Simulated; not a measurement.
# What each level of theory costs: C8H6S2, SMILES c1csc(c1)c1cccs1, on Neoverse N1 cores, threads left to the program

The runs below are of the program on an Arm Neoverse N1 node (56 of its 64 cores, memory capped at 64 GiB); a node with eight NVIDIA H100 80GB cards and 96 AMD EPYC 7R13 cores; a node with four NVIDIA GB300 Max-Q cards and 144 Grace (Neoverse V2) cores; a node with four NVIDIA GB200 cards and 144 Grace (Neoverse V2) cores, one at a time and with no other job on the machine; times are wall-clock times from launch to exit. Times and memory are rounded to two significant figures, and ratios are formed from the unrounded values. A row is a single run, so small differences between rows aren't established. System services beside the runs took up to 4 cores (rounded up). Runs with a thread on every core shared the cores with them. Precision is the program's default, which works at lower precision where that pays. Card memory is the largest of readings taken every 0.4 s, so short peaks can be missed, and it isn't given for runs under about 3 s. It shows what a run took, which needn't be the least that it can run in: the program holds more work at once where threads and free memory allow. The program fits or factors the two-electron integrals of a Gaussian basis by default.

The first rung is HF.

Commands are shown without the flags for output files and display.

| Quantity | Value |
| --- | --- |
| atoms | 16 |
| electrons | 86 |
| basis | def2-svp |
| basis functions | 178 |

Input used:

```yaml
crystal:
  periodic: [false, false, false]
  atoms:
    - { symbol: C, position_ang: [-2.8800, -0.5900, 0.5200] }
    - { symbol: C, position_ang: [-3.1900, 0.6900, 0.1300] }
    - { symbol: S, position_ang: [-1.8000, 1.5800, -0.3200] }
    # ... 12 more atoms, left out here ...
    - { symbol: H, position_ang: [3.9300, 1.5200, -0.9600] }
basis:
  gaussian: { orbitals: def2-svp }
hamiltonian: { xc: hf }
```

Command for every rung:

```bash
taskset -c 8-63 dft run input.yaml --backend cpu --max-ram 64GiB
```

Lines that stand in the other rungs' inputs in place of, or beside, those above:

```yaml
# PBE
hamiltonian: { xc: pbe }
# r2SCAN
hamiltonian: { xc: r2scan }
# PBE0
hamiltonian: { xc: pbe0 }
# wB97M-V
hamiltonian: { xc: { name: wB97M-V } }
# MP2
correlation: { method: mp2 }
# (no hamiltonian line)
# RPA on PBE0
hamiltonian: { xc: pbe0 }
correlation: { method: rpa }
# CCSD(T)
correlation: { method: ccsd_t }
# (no hamiltonian line)
```

| level | wall time | stage clocks | of them integrals and mean field | outside them | SCF iterations | threads | host memory (GiB) | from the log |
| --- | --- | --- | --- | --- | --- | --- | --- | --- |
| HF | 0.84 s | 0.76 s |  | 0.079 s | 12 | 56 | 0.59 |  |
| PBE | 0.97 s | 0.86 s |  | 0.11 s | 23 | 56 | 0.45 |  |
| PBE0 | 1.1 s | 0.97 s |  | 0.10 s | 19 | 56 | 0.69 |  |
| MP2 | 1.3 s | 1.3 s | 1.2 s | 0.084 s | 17 | 56 | 0.69 | restricted state unstable |
| RPA on PBE0 | 2.1 s | 1.9 s | 1.5 s | 0.13 s | 22 | 56 | 0.72 |  |
| wB97M-V | 2.8 s | 2.7 s |  | 0.15 s | 19 | 56 | 1.0 |  |
| CCSD(T) | 15 s | 14 s | 1.3 s | 0.42 s | 24 | 56 | 2.6 | restricted state unstable |

The stage clocks are the program's own, summed: integrals and mean field (with any wait for a card to open) and correlated steps. Outside them lie the rest of start-up, exit and work without a clock of its own.

SCF iterations count the mean-field evaluations that the program logged over all starts and steps, those after a first convergence included. Functionals ending in -V hold the non-local VV10 term, a sum over pairs of grid points whose cost follows the grid and not the basis. Correlated methods freeze the cores.

«restricted state unstable»: the stability test found that unrestricted orbitals would lower the mean field; the run kept the restricted one. A row without this remark may not have been tested.

The correlated rungs form their own integrals and mean field, which can cost more than the first rung's, so the added time isn't the cost of correlation alone.

Of the 15 s of CCSD(T), the CCSD cycles take 4.7 s and (T) 7.4 s.

The first rung takes only 0.84 s, 0.76 s of it on the stage clocks, in a single run. That is too short to divide by, since fixed costs and noise weigh heavily on it, so no ratios to it are given. The cost of one level against another in a larger system can differ much from what these times suggest.

The same inputs on other machines (1 × H100: dft run input.yaml --backend cuda --devices 1; 1 × GB300: dft run input.yaml --backend cuda --devices 1; 1 × GB200: dft run input.yaml --backend cuda --devices 1). Wall time, with the stage clocks in brackets, then large parts of it, card memory and remarks from the log (those on the input that the first machine's log also gives are left out):

| level | 1 × H100 | 1 × GB300 | 1 × GB200 |
| --- | --- | --- | --- |
| CCSD(T) | 2.8 s (1.7 s; mean field 0.85 s; restricted state unstable) | 4.2 s (3.5 s; mean field 2.4 s; 5.6 GiB; restricted state unstable) | 3.6 s (3.0 s; mean field 1.9 s; 4.5 GiB; restricted state unstable) |
| HF | 1.7 s (0.64 s) | 1.9 s (1.2 s) | 2.3 s (1.2 s) |
| MP2 | 1.8 s (0.73 s; mean field 0.72 s; restricted state unstable) | 2.9 s (1.9 s; mean field 1.9 s; restricted state unstable) | 2.3 s (1.6 s; mean field 1.6 s; restricted state unstable) |
| PBE | 2.0 s (0.82 s) | 2.5 s (1.9 s) | 2.3 s (1.7 s) |
| PBE0 | 1.8 s (0.76 s) | 2.7 s (2.0 s) | 2.2 s (1.6 s) |
| RPA on PBE0 | 2.5 s (1.3 s; mean field 1.0 s) | 3.7 s (2.9 s; mean field 2.7 s; 2.7 GiB) | 2.6 s (2.0 s; mean field 1.9 s) |
| r2SCAN | 2.0 s (0.92 s) | 3.9 s (3.2 s; 1.9 GiB) | 2.5 s (1.9 s) |
| wB97M-V | 2.3 s (1.3 s) | 4.8 s (4.1 s; 2.7 GiB) | 2.9 s (2.3 s) |

On some of these machines the first rung is short, so ratios to it would be rough, and on cards its stage clocks hold the wait for the card to open.

Q: How long does r2SCAN take on Neoverse N1 cores, threads left to the program?

A: 1.8 s, against 0.84 s for the first rung, in 23 SCF iterations against 12; peak host memory 0.57 GiB.
